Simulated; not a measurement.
# N on a two-dimensional sheet of Ge of the honeycomb type: a line through a two-coordinate scan, part 2 of 4

How does the energy of N on a two-dimensional sheet of Ge of the honeycomb type (2 atoms of substrate and one adsorbate in a 1 × 1 cell) vary with height of N3 above the plane of Ge1, at position of N3 along the first surface vector, from above Ge1 = 1.34 Å?

DFT PBE+D3(BJ), scalar-relativistic, plane waves, PAW. Earlier steps stand in the parts before.

## Step 4: The run at (1.34 Å, 1.23 Å)

File input.yaml:

```yaml
crystal:
  lattice:
    - [4.0226895311, 0.0, 0.0]
    - [-2.0113447656, 3.4837513255, 0.0]
    - [0.0, 0.0, 17.6842610258]
  atoms:
    - { symbol: Ge, position: [0.3333333333, 0.6666666667, 0.2648830516] }
    - { symbol: Ge, position: [0.6666666667, 0.3333333333, 0.2261898303] }
    - { symbol: "N", position: [0.6666666667, 0.6666666667, 0.3344364244], spin: 3.0 }
basis:
  ecutwfc: 420
kpoints:
  mp_grid: { grid: [9, 9, 1] }
hamiltonian:
  xc: pbe
  pseudopotentials: { kind: paw, paw: { folder: soft_1 } }
  dispersion: d3bj
scf:
  occupations: { method: gaussian, width: 0.1 }
output:
  forces: true
  eigenvalues: true
  populations: true
  write_density: true
  write_potential: true
  elf: true
  volumetric_format: npy
magnetization:
  spin_polarized: true
efield:
  axis: 3
  dipole_correction: true
  ramp_width: 0.04
```

The run is started by

```console
$ dft run input.yaml --threads 1 --pin off --max-ram 3072MiB --backend cpu --events-out ev --progress --plain --runs-dir out
```

The program printed:

```text
Warning: RAYON_NUM_THREADS=1 ignored (pool sized by the plan → 1); use --threads N
[... 9 set-up lines as earlier in the session ...]
Crystal: 3 atoms, lattice volume = 247.828 Å³
Basis set: ecut = 420 eV, 4895 PW (Γ), exchange–correlation on 54×54×240 points (8 copies of the dense FFT grid, shifted against one another)
Bands: 22, of which v1, the nominal top of the filled ones, is band 17 counted from 1 (16 counted from 0)
[... 1 set-up line as earlier in the session ...]
k-points: 41 of 81 (time reversal used)
[... 6 set-up lines as earlier in the session ...]
Starting moments: Σ|m| = 3 μB on 1 of 3 sites
[... 2 set-up lines as earlier in the session ...]
SCF iter   1: F=—  HF=-8970.071514 eV  |F-HF|=—  |Δ(HF+E_count)|=         —  Δρ=4.62e-2 (↑1.48e-2 ↓4.62e-2)  dr2=8.18e0  dr2_m=1.81e0  M=0.970 μB ∫|m|=1.427 μB  β_m=0.30  ethr=3.10e-3  p=0.000 e·Å  D=2.41e-6 V/Å  ΔV_dip=-0.00 eV  dr2_dipole=8.97e-1  V_vac-E_F(+/−)=6.54/6.54 eV  ⟨swp⟩=6.9  Hψ=9515  notcnv=0
efield: sawtooth ramp at fractional position 0.7603 (placed from the atoms, in the widest stretch of the axis that holds none; the zero of the levels goes with the place), width 0.0400; the density the first Hamiltonian is built on has a dipole p = 0.000 e·Å; the dipole correction subtracts the counter field D = 2.41e-6 V/Å, which shifts the + side's vacuum level by -0.00 eV against the − side's; the planar-averaged density in the ramp window peaks in size at 1.5e-6 e/Å³
preconditioner: auto → Resta (q_TF=auto, 1.950 Å⁻¹)  ε∞=1.4  [insulator: Δε(μ)=0.179 eV  Ē_g=21.185 eV  σ=0.100 eV  W_gap=0.58  n_scr=40 (ndim 8)  ℏωp=13.5 eV  f_vac=0.698  D(μ)=0.23/eV (n_scr^D=2)  ε∞_Penn≈1.4  vacuum switching on, ρ_ref=3.3e-2 e/Å³]
spin=Collinear: Resta preconditioning applied to the charge; magnetization (m = ρ↑ − ρ↓) channel mixes plain (no charge-response kernel on spin).
SCF iter   2: F=—  HF=-8970.873242 eV  |F-HF|=—  |Δ(HF+E_count)|=   8.02e-1  Δρ=3.45e-2 (↑3.45e-2 ↓1.24e-2)  dr2=9.52e0  dr2_m=8.58e-1  M=1.012 μB ∫|m|=1.607 μB  β_m=0.30  ethr=3.10e-3  p=-0.360 e·Å  D=-2.63e-1 V/Å  ΔV_dip=4.65 eV  dr2_dipole=1.67e0  V_vac-E_F(+/−)=7.95/3.30 eV  ⟨swp⟩=5.0  Hψ=4300  notcnv=0  defer=96  κ⁻¹=1.0e0(r=1)
preconditioner: auto → LDOS  [metal: Δε(μ)=0.064 eV  Ē_g=9.326 eV  σ=0.100 eV  W_gap=0.35  n_scr=40 (ndim 8)  ℏωp=8.5 eV  f_vac=0.706  D(μ)=0.58/eV (n_scr^D=2)]
spin=Collinear: LDOS preconditioning applied to the charge; magnetization (m = ρ↑ − ρ↓) channel mixes plain (no charge-response kernel on spin).
SCF iter   3: F=—  HF=-8970.058657 eV  |F-HF|=—  |Δ(HF+E_count)|=   8.15e-1  Δρ=1.87e-2 (↑1.36e-2 ↓1.87e-2)  dr2=3.62e-1  dr2_m=5.18e-1  M=0.998 μB ∫|m|=1.410 μB  β_m=0.30  ethr=3.10e-3  p=-0.138 e·Å  D=-1.01e-1 V/Å  ΔV_dip=1.78 eV  dr2_dipole=1.10e-2  V_vac-E_F(+/−)=7.03/5.25 eV  ⟨swp⟩=3.3  Hψ=3582  notcnv=0  defer=98  κ⁻¹=1.8e-3(r=2)
SCF iter   4: F=—  HF=-8970.203169 eV  |F-HF|=—  |Δ(HF+E_count)|=   1.45e-1  Δρ=1.32e-2 (↑1.32e-2 ↓1.08e-2)  dr2=7.28e-2  dr2_m=3.09e-1  M=0.999 μB ∫|m|=1.356 μB  β_m=0.30  ethr=1.10e-3  p=-0.166 e·Å  D=-1.21e-1 V/Å  ΔV_dip=2.14 eV  dr2_dipole=4.69e-3  V_vac-E_F(+/−)=6.90/4.76 eV  ⟨swp⟩=2.8  Hψ=2707  notcnv=0  defer=101  κ⁻¹=4.3e-4(r=3)
SCF iter   5: F=—  HF=-8970.301270 eV  |F-HF|=—  |Δ(HF+E_count)|=   9.81e-2  Δρ=9.98e-3 (↑8.83e-3 ↓9.98e-3)  dr2=2.65e-2  dr2_m=1.99e-1  M=0.986 μB ∫|m|=1.282 μB  β_m=0.30  ethr=2.21e-4  p=-0.153 e·Å  D=-1.12e-1 V/Å  ΔV_dip=1.98 eV  dr2_dipole=4.09e-3  V_vac-E_F(+/−)=6.78/4.79 eV  ⟨swp⟩=1.7  Hψ=2310  notcnv=0  defer=101  κ⁻¹=6.8e-5(r=4)
SCF iter   6: F=—  HF=-8970.362813 eV  |F-HF|=—  |Δ(HF+E_count)|=   6.15e-2  Δρ=7.46e-3 (↑7.46e-3 ↓7.28e-3)  dr2=7.55e-4  dr2_m=1.23e-1  M=0.982 μB ∫|m|=1.239 μB  β_m=0.30  ethr=8.04e-5  p=-0.167 e·Å  D=-1.22e-1 V/Å  ΔV_dip=2.16 eV  dr2_dipole=3.84e-6  V_vac-E_F(+/−)=6.84/4.68 eV  ⟨swp⟩=1.9  Hψ=2168  notcnv=0  defer=101  κ⁻¹=3.1e-6(r=5)
SCF iter   7: F=—  HF=-8970.401425 eV  |F-HF|=—  |Δ(HF+E_count)|=   3.86e-2  Δρ=6.14e-3 (↑5.66e-3 ↓6.14e-3)  dr2=2.33e-3  dr2_m=7.90e-2  M=0.975 μB ∫|m|=1.199 μB  β_m=1.20  ethr=2.29e-6  p=-0.168 e·Å  D=-1.23e-1 V/Å  ΔV_dip=2.17 eV  dr2_dipole=3.05e-4  V_vac-E_F(+/−)=6.86/4.70 eV  ⟨swp⟩=3.2  Hψ=2831  notcnv=0  defer=103
Mixer restart at iter 7: flushing history
spin-set hold released at iteration 7 (site moments contracting): the magnetisation degrees of freedom join the quasi-Newton model from the next iteration; the mixer history was flushed
SCF iter   8: F=—  HF=-8970.455927 eV  |F-HF|=—  |Δ(HF+E_count)|=   5.45e-2  Δρ=1.81e-3 (↑1.01e-3 ↓1.81e-3)  dr2=1.09e-2  dr2_m=4.16e-3  M=0.955 μB ∫|m|=1.089 μB  β_m=0.35  ethr=2.29e-6  p=-0.170 e·Å  D=-1.24e-1 V/Å  ΔV_dip=2.19 eV  dr2_dipole=1.52e-3  V_vac-E_F(+/−)=6.89/4.70 eV  ⟨swp⟩=3.0  Hψ=3800  notcnv=0  defer=103
density mixer auto → msr1: a metal under ldos (density of states about μ 0.55 of a free-electron gas's, 40 screened modes)
SCF iter   9: F=—  HF=-8970.463697 eV  |F-HF|=—  |Δ(HF+E_count)|=   7.77e-3  Δρ=9.51e-4 (↑9.51e-4 ↓9.33e-4)  dr2=9.09e-4  dr2_m=1.85e-3  M=0.953 μB ∫|m|=1.067 μB  β_m=0.65  ethr=2.29e-6  p=-0.176 e·Å  D=-1.28e-1 V/Å  ΔV_dip=2.27 eV  dr2_dipole=2.80e-5  V_vac-E_F(+/−)=6.94/4.67 eV  ⟨swp⟩=2.2  Hψ=2763  notcnv=0  defer=100
SCF iter  10: F=—  HF=-8970.473186 eV  |F-HF|=—  |Δ(HF+E_count)|=   9.49e-3  Δρ=5.98e-4 (↑2.77e-4 ↓5.98e-4)  dr2=2.66e-3  dr2_m=3.41e-4  M=0.947 μB ∫|m|=1.029 μB  β_m=0.72  ethr=2.29e-6  p=-0.175 e·Å  D=-1.28e-1 V/Å  ΔV_dip=2.26 eV  dr2_dipole=4.59e-4  V_vac-E_F(+/−)=6.95/4.69 eV  ⟨swp⟩=3.9  Hψ=3769  notcnv=0  defer=101
SCF iter  11: F=—  HF=-8970.474338 eV  |F-HF|=—  |Δ(HF+E_count)|=   1.15e-3  Δρ=1.70e-4 (↑1.70e-4 ↓1.55e-4)  dr2=1.70e-5  dr2_m=5.87e-5  M=0.946 μB ∫|m|=1.014 μB  β_m=0.86  ethr=2.29e-6  p=-0.179 e·Å  D=-1.31e-1 V/Å  ΔV_dip=2.31 eV  dr2_dipole=2.95e-6  V_vac-E_F(+/−)=6.98/4.67 eV  ⟨swp⟩=2.0  Hψ=2258  notcnv=0  defer=101
SCF iter  12: F=—  HF=-8970.474474 eV  |F-HF|=—  |Δ(HF+E_count)|=   1.36e-4  Δρ=7.67e-5 (↑5.81e-5 ↓7.67e-5)  dr2=2.29e-5  dr2_m=8.22e-6  M=0.945 μB ∫|m|=1.009 μB  β_m=0.83  ethr=5.16e-8  p=-0.178 e·Å  D=-1.30e-1 V/Å  ΔV_dip=2.30 eV  dr2_dipole=2.61e-6  V_vac-E_F(+/−)=6.97/4.67 eV  ⟨swp⟩=3.0  Hψ=3339  notcnv=0  defer=103
SCF iter  13: F=—  HF=-8970.474485 eV  |F-HF|=—  |Δ(HF+E_count)|=   1.06e-5  Δρ=2.20e-5 (↑1.94e-5 ↓2.20e-5)  dr2=1.91e-6  dr2_m=6.91e-7  M=0.944 μB ∫|m|=1.007 μB  β_m=0.88  ethr=5.16e-8  p=-0.179 e·Å  D=-1.30e-1 V/Å  ΔV_dip=2.31 eV  dr2_dipole=1.06e-7  V_vac-E_F(+/−)=6.98/4.67 eV  ⟨swp⟩=3.0  Hψ=3354  notcnv=0  defer=103
SCF iter  14: F=—  HF=-8970.474486 eV  |F-HF|=—  |Δ(HF+E_count)|=   1.20e-6  Δρ=6.69e-6 (↑5.24e-6 ↓6.69e-6)  dr2=1.88e-7  dr2_m=5.25e-8  M=0.944 μB ∫|m|=1.006 μB  β_m=0.81  ethr=5.79e-9  p=-0.179 e·Å  D=-1.30e-1 V/Å  ΔV_dip=2.31 eV  dr2_dipole=8.70e-9  V_vac-E_F(+/−)=6.98/4.67 eV  ⟨swp⟩=2.0  Hψ=3061  notcnv=0  defer=103
SCF iter  15: F=—  HF=-8970.474486 eV  |F-HF|=—  |Δ(HF+E_count)|=   1.53e-8  Δρ=2.55e-6 (↑1.82e-6 ↓2.55e-6)  dr2=8.35e-9  dr2_m=9.05e-9  M=0.944 μB ∫|m|=1.006 μB  β_m=0.78  ethr=3.03e-10  p=-0.179 e·Å  D=-1.30e-1 V/Å  ΔV_dip=2.31 eV  dr2_dipole=1.29e-10  V_vac-E_F(+/−)=6.98/4.67 eV  ⟨swp⟩=19.3  Hψ=16065  notcnv=0
SCF iter  16: F=—  HF=-8970.474486 eV  |F-HF|=—  |Δ(HF+E_count)|=   2.94e-8  Δρ=1.11e-6 (↑9.10e-7 ↓1.11e-6)  dr2=1.16e-9  dr2_m=2.01e-9  M=0.944 μB ∫|m|=1.006 μB  β_m=0.78  ethr=2.53e-11  p=-0.179 e·Å  D=-1.30e-1 V/Å  ΔV_dip=2.31 eV  dr2_dipole=3.20e-13  V_vac-E_F(+/−)=6.98/4.67 eV  ⟨swp⟩=10.4  Hψ=11618  notcnv=0
SCF iter  17: F=-8970.474486 eV  HF=-8970.474486 eV  |F-HF|=7.46e-10  |Δ(HF+E_count)|=   6.24e-9  Δρ=5.02e-7 (↑4.21e-7 ↓5.02e-7)  dr2=1.18e-10  dr2_m=4.59e-10  M=0.944 μB ∫|m|=1.006 μB  ethr=3.51e-12  p=-0.179 e·Å  D=-1.30e-1 V/Å  ΔV_dip=2.31 eV  dr2_dipole=1.50e-12  V_vac-E_F(+/−)=6.98/4.67 eV  ⟨swp⟩=9.6  Hψ=10699  notcnv=0
SCF 1 converged in 17 iterations: F = -8970.474486 eV  dr2 = 1.18e-10
WARN: The output density's exchange-correlation potential varies sharply where the density is thin. Do not read a vacuum level from v_tot or v_xc, or from such a field of the output density. On a cell that repeats whose density bears no net charge and no dipole along the vacuum's axis use v_es (v_loc + v_h of the components); under efield.dipole_correction with no amplitude use v_es + v_field, which holds any external_charges[].barrier, or the levels of the report's work_function block, which leave it out; under a non-zero efield.amplitude the vacuum is tilted and has no level; on a cell that repeats and bears such a dipole with no correction it is tilted too, and efield.dipole_correction with no amplitude gives each side of its ramp a level where efield: is served; in a cell that repeats whose density bears a net charge (total_charge, or a fill off its count) it is curved and has none; of a slab under crystal.periodic whose density bears no net charge use v_es, which has a level on each side, short of where the two are joined; of another it falls or rises all the way out and has none; of a slab beside external_charges read slab_vacuum_level instead, which it has where they leave it neutral. The grid or the basis barely resolves most such structure, and the values can differ between equally converged runs; as a rule a tighter scf.convergence.dr2_threshold does not remove it. Where the density itself ripples (under the LDA too) a higher basis.ecutwfc lessens it. The files hold the spikes' plane waves up to the density's cutoff. Files: v_tot_of_output_density and the like, and their columns of v_z.tsv (output.write_potential); v_xc_of_output_density and the like, and their columns of v_comp_z.tsv (output.write_potential_components). Measured: with its Gaussian average of σ = 0.25 Å subtracted twice, the exchange-correlation potential is over 0.1 eV at 70 of the grid points where the equally averaged density (valence and model cores) is under 1e-3 e/Å³, and 0.155 eV at the most among them, at an averaged density of 9.5e-4 e/Å³. The input density's (outcome.potential() and, of a run that writes arrays, v_tot and v_xc) is over 0.1 eV, so measured, at 62 points of its own thin density, 0.240 eV at the most. See output.write_potential in the manual, Limitations
SCF converged after 17 iterations
Magnetization: 0.9443 μB (16.9722 up, 16.0278 down)
Absolute magnetization: 1.0080 μB (∫|ρ↑−ρ↓|, with the PAW one-centre terms)
Spin contamination: 0.0182 ħ² per cell (⟨S²⟩ above its minimum at these occupations)
Per-site moments (μB) at R_I (Å): [(0.008746614575039216, 0.7505803857473341), (0.05531861811293024, 0.9640857239072974), (0.5026870587203013, 0.7505803857473341)]
Free energy (F): -8970.474486 eV
Harris-Foulkes:  -8970.474486 eV  (|F-HF|=7.46e-10)
Internal energy: -8970.470977 eV  (E = F + TS)
E sigma→0 (E₀):  -8970.472731 eV
Entropy (-TS):   -0.003509 eV (-1.170 meV/atom)
Fermi energy:    -2.996238 eV
Dipole field:    D = -0.130373 V/Å  (p = -0.178557 e·Å, saw-weighted, corrected)
Work function:   Φ+ = 6.9760 eV   Φ− = 4.6704 eV
Levels:          The Fermi level and band energies are counted from a zero that moves with the ramp; work functions are not
--- Per-component energies (eV) ---
  E_band       = -654.006748
  E_kinetic    = 305.068247
  E_local      = -19449.054451  (includes V_loc(G=0)·N_el)
  E_nonlocal   = 470.324651
  E_hartree    = 9409.474372
  E_xc         = -199.968416
  E_vxc        = -201.388508  (∫ρ·V_xc dr)
  E_paw        = -4150.413131  (= ΣΔE_a)
  E_vpaw       = -596.308639  (= ΣTr[D̂ρ^β])
  E_aug_tail   = 0.000781  (compensation charges beyond the density's cutoff)
  E_efield     = 0.011640  (sawtooth field / dipole correction)
  E_vefield    = -1.597825  (∫n·V_field dr)
  E_ewald      = 4644.461428
  E_disp       = -0.376098  (pairwise vdW)
  E_smearing   = -0.003509  (= −TS)
  E_closure    = -0.000000  (closes the sum)
  Σ components = -8970.474486   (vs F -8970.474486, Δ=0.00e0)
--- Forces (eV/Å), atoms counted from 1 ---
  atom   1  Ge    -0.53380026     0.15012753     0.97388195
  atom   2  Ge     0.17732163     0.60633069    -0.12484533
  atom   3  N      0.35647781    -0.75645869    -0.84904577
  max |Σ_I F_I| component: 9.15e-6 eV/Å
--- Band table (eV; the first three rows and the last of 82) ---
  k-point 0 ↑: bands = ["-27.4462", "-27.4020", "-27.3746", "-27.3271", "-27.2780", "-27.1953", "-27.1635", "-27.1603", "-27.1257", "-27.0948", "-17.6226", "-12.7148", "-6.3566", "-5.2887", "-4.6532", "-4.4776", "-3.0472", "-1.5337", "-0.5720", "0.6715", "1.3420", "2.0768"]
  k-point 1 ↑: bands = ["-27.4506", "-27.4049", "-27.3681", "-27.3248", "-27.2814", "-27.1949", "-27.1721", "-27.1505", "-27.1321", "-27.0866", "-17.5726", "-12.6400", "-6.6891", "-5.5136", "-4.8167", "-4.5252", "-3.2588", "-1.3531", "-0.0896", "0.8381", "1.4276", "2.1463"]
  k-point 2 ↑: bands = ["-27.4574", "-27.4109", "-27.3595", "-27.3185", "-27.2901", "-27.1979", "-27.1731", "-27.1510", "-27.1282", "-27.0760", "-17.4417", "-12.4124", "-7.7132", "-5.7733", "-5.1525", "-4.6464", "-3.2809", "-1.4075", "0.2697", "1.1803", "2.2979", "2.5211"]
  k-point 40 ↓: bands = ["-27.4530", "-27.4066", "-27.3454", "-27.3159", "-27.2625", "-27.1957", "-27.1580", "-27.1233", "-27.1063", "-27.0478", "-16.4129", "-11.5225", "-9.5766", "-5.8880", "-5.0291", "-3.6659", "-2.8118", "-0.3456", "0.9943", "1.7471", "3.0963", "3.9824"]
--- Löwdin populations: 3 sites ---
  site symbol       q [e]    m [muB]
     0     Ge     13.5164     0.0175
     1     Ge     13.8794     0.1471
     2      N      5.4434     0.7673
  spilling = 0.004873 (of n_electrons = 33.000000)
```

Run time: 87 s. Hardware: 1 thread of Arm Neoverse V1, shared host; peak memory 0.62 GiB.

From the log: work function 6.98 eV (top face), 4.67 eV (bottom face); dipole along +c -0.179 e·Å per cell.

Plane-averaged electrostatic potential energy of an electron across the slab, counted from the Fermi level:

(z (Å), V (eV)): (0.00, 4.67), (0.29, 4.67), (0.59, 4.67), (0.88, 4.66), (1.18, 4.65), (1.47, 4.63), (1.77, 4.58), (2.06, 4.47), (2.36, 4.24), (2.65, 3.73), (2.95, 2.64), (3.24, 0.23), (3.54, -2.60), (3.83, -5.19), (4.13, -7.62), (4.42, -8.10), (4.72, -6.49), (5.01, -3.81), (5.31, -2.07), (5.60, -1.29), (5.89, -0.64), (6.19, 1.46), (6.48, 4.50), (6.78, 6.21), (7.07, 6.70), (7.37, 6.87), (7.66, 6.94), (7.96, 6.96), (8.25, 6.97), (8.55, 6.97), (8.84, 6.98), (9.14, 6.98), (9.43, 6.98), (9.73, 6.98), (10.02, 6.98), (10.32, 6.98), (10.61, 6.98), (10.91, 6.98), (11.20, 6.98), (11.49, 6.98), (11.79, 6.98)

Site by site:

```csv
atom,moment in the atom's sphere (μB),Löwdin electrons
Ge1,0.01,13.52
Ge2,0.06,13.88
N3,0.50,5.44
```

The Löwdin counts miss 0.16 of the 33 electrons, which the atomic orbitals do not span, so they are no charges.

Density in a lattice plane of the grid's cell (edges 4.02 and 17.68 Å, at 0.667 of the third edge), which holds Ge and N.

Ten even steps from '0' (0.00 e/Å³) to '9' (25.11 e/Å³):
```
000000
000000
000000
000000
000000
000000
000000
000000
000000
000000
000000
000000
000010
001000
009000
000000
000000
000000
000000
000000
```
Columns run along the first of these edges and rows up along the second, over one cell in 6 and 20 even steps from the bottom left corner. Atoms in the plane (fractional): Ge at (0.33, 0.26), N at (0.67, 0.33).

ELF in the same plane.

Ten even steps from ' ' (0.00) to '@' (0.89):
```
            
            
            
            
            
            
            
            
            
            
        ..  
    ..++%%**
::..==@@++@@
::==--######
++++::--==--
==++==++****
::    ..++**
        ..::
            
            
```
Columns run along the first of these edges and rows up along the second, over one cell in 6 and 20 even steps from the bottom left corner. Atoms in the plane (fractional): Ge at (0.33, 0.26), N at (0.67, 0.33).

Both are smooth fields of the valence electrons: close to the nuclei they are not physical.

Spin density (up less down) in a lattice plane of the grid's cell (edges 4.02 and 17.68 Å, at 0.667 of the third edge), which holds Ge and N.

Ten even steps from ' ' (0.00 e/Å³) to '@' (0.51 e/Å³):
```
            
            
            
            
            
            
            
            
            
            
            
            
      ..@@  
        ==  
            
            
            
            
            
            
```
Columns run along the first of these edges and rows up along the second, over one cell in 6 and 20 even steps from the bottom left corner. Atoms in the plane (fractional): Ge at (0.33, 0.26), N at (0.67, 0.33).

Outside the cores ELF peaks at 0.90 beside N, off the lines to its neighbours, 0.7 Å from N; 0.84 on the N–Ge line, 0.6 Å from N; 0.83 beside Ge, off the lines to its neighbours, 1.5 Å from Ge.

## Step 5: The run at (1.34 Å, 1.65 Å)

input.yaml: that of step 4 with these lines changed.

```diff
@@ -8,3 +8,3 @@
     - { symbol: Ge, position: [0.6666666667, 0.3333333333, 0.2261898303] }
-    - { symbol: "N", position: [0.6666666667, 0.6666666667, 0.3344364244], spin: 3.0 }
+    - { symbol: "N", position: [0.6666666667, 0.6666666667, 0.3581863566], spin: 3.0 }
 basis:
@@ -23,6 +23,2 @@
   populations: true
-  write_density: true
-  write_potential: true
-  elf: true
-  volumetric_format: npy
 magnetization:
```

The run is started by

```console
$ dft run input.yaml --threads 1 --pin off --max-ram 3072MiB --backend cpu --events-out ev --progress --plain --runs-dir out
```

The program printed:

```text
[... 49 lines left out ...]
SCF 1 converged in 19 iterations: F = -8969.617489 eV  dr2 = 5.81e-10
SCF converged after 19 iterations
Magnetization: 1.0000 μB (17.0000 up, 16.0000 down)
Absolute magnetization: 1.4528 μB (∫|ρ↑−ρ↓|, with the PAW one-centre terms)
Spin contamination: 0.1003 ħ² per cell (⟨S²⟩ above its minimum at these occupations)
Per-site moments (μB) at R_I (Å): [(-0.01308958249992277, 0.8770358690786622), (-0.04605506484213764, 0.9987461980668494), (0.9214075583433952, 0.8770358690786622)]
Free energy (F): -8969.617489 eV
Harris-Foulkes:  -8969.617489 eV  (|F-HF|=5.24e-10)
Internal energy: -8969.616547 eV  (E = F + TS)
E sigma→0 (E₀):  -8969.617018 eV
Entropy (-TS):   -0.000942 eV (-0.314 meV/atom)
Fermi energy:    -2.677785 eV
Dipole field:    D = -0.146722 V/Å  (p = -0.200948 e·Å, saw-weighted, corrected)
Work function:   Φ+ = 6.7870 eV   Φ− = 4.1923 eV
Levels:          The Fermi level and band energies are counted from a zero that moves with the ramp; work functions are not
--- Per-component energies (eV) ---
  E_band       = -648.988759
  E_kinetic    = 299.849185
  E_local      = -18857.769342  (includes V_loc(G=0)·N_el)
  E_nonlocal   = 470.413073
  E_hartree    = 9118.036452
  E_xc         = -198.063669
  E_vxc        = -198.821175  (∫ρ·V_xc dr)
  E_paw        = -4150.168737  (= ΣΔE_a)
  E_vpaw       = -596.230930  (= ΣTr[D̂ρ^β])
  E_aug_tail   = 0.000733  (compensation charges beyond the density's cutoff)
  E_efield     = 0.014742  (sawtooth field / dipole correction)
  E_vefield    = -2.503575  (∫n·V_field dr)
  E_ewald      = 4348.469035
  E_disp       = -0.398018  (pairwise vdW)
  E_smearing   = -0.000942  (= −TS)
  E_closure    = 0.000000  (closes the sum)
  Σ components = -8969.617489   (vs F -8969.617489, Δ=0.00e0)
--- Forces (eV/Å), atoms counted from 1 ---
  atom   1  Ge     1.03552116     0.30808592     2.54843468
  atom   2  Ge     0.11072648     0.29849514     0.27773843
  atom   3  N     -1.14624870    -0.60658591    -2.82617328
  max |Σ_I F_I| component: 4.85e-6 eV/Å
--- Band table (eV; the first three rows and the last of 82) ---
  k-point 0 ↑: bands = ["-27.3585", "-27.3157", "-27.2818", "-27.2530", "-27.2267", "-27.1555", "-27.1057", "-27.0814", "-27.0601", "-27.0328", "-16.4964", "-13.3561", "-6.1948", "-4.5313", "-4.2426", "-4.0914", "-2.9789", "-2.0083", "-1.3907", "0.6510", "1.2759", "1.6924"]
  k-point 1 ↑: bands = ["-27.3633", "-27.3195", "-27.2778", "-27.2485", "-27.2271", "-27.1530", "-27.1129", "-27.0786", "-27.0653", "-27.0238", "-16.4555", "-13.2562", "-6.3813", "-4.9932", "-4.4316", "-4.1477", "-3.3649", "-2.0090", "-0.5473", "0.8289", "1.2909", "1.8912"]
  k-point 2 ↑: bands = ["-27.3708", "-27.3283", "-27.2713", "-27.2434", "-27.2257", "-27.1505", "-27.1150", "-27.0931", "-27.0536", "-27.0139", "-16.3514", "-12.9501", "-7.3717", "-5.4003", "-4.7905", "-4.2448", "-3.5665", "-2.0902", "-0.2420", "1.1033", "1.9923", "2.5874"]
  k-point 40 ↓: bands = ["-27.3847", "-27.3425", "-27.3005", "-27.2506", "-27.2162", "-27.1605", "-27.1257", "-27.1027", "-27.0637", "-26.9974", "-14.7375", "-11.8547", "-9.5761", "-5.4869", "-4.8226", "-3.4108", "-2.0799", "-0.9774", "0.3088", "0.8979", "2.8382", "3.8242"]
--- Löwdin populations: 3 sites ---
  site symbol       q [e]    m [muB]
     0     Ge     13.6543    -0.0594
     1     Ge     13.9283    -0.1698
     2      N      5.2968     1.2255
  spilling = 0.003654 (of n_electrons = 33.000000)
```

It took 79 s on 1 thread of Arm Neoverse V1, shared host; peak memory 0.62 GiB.

From the log: work function 6.79 eV (top face), 4.19 eV (bottom face); gap on the mesh 0.14 eV, too small against the smearing to count; dipole along +c -0.201 e·Å per cell.

(Part 2 of 4 ends here.)
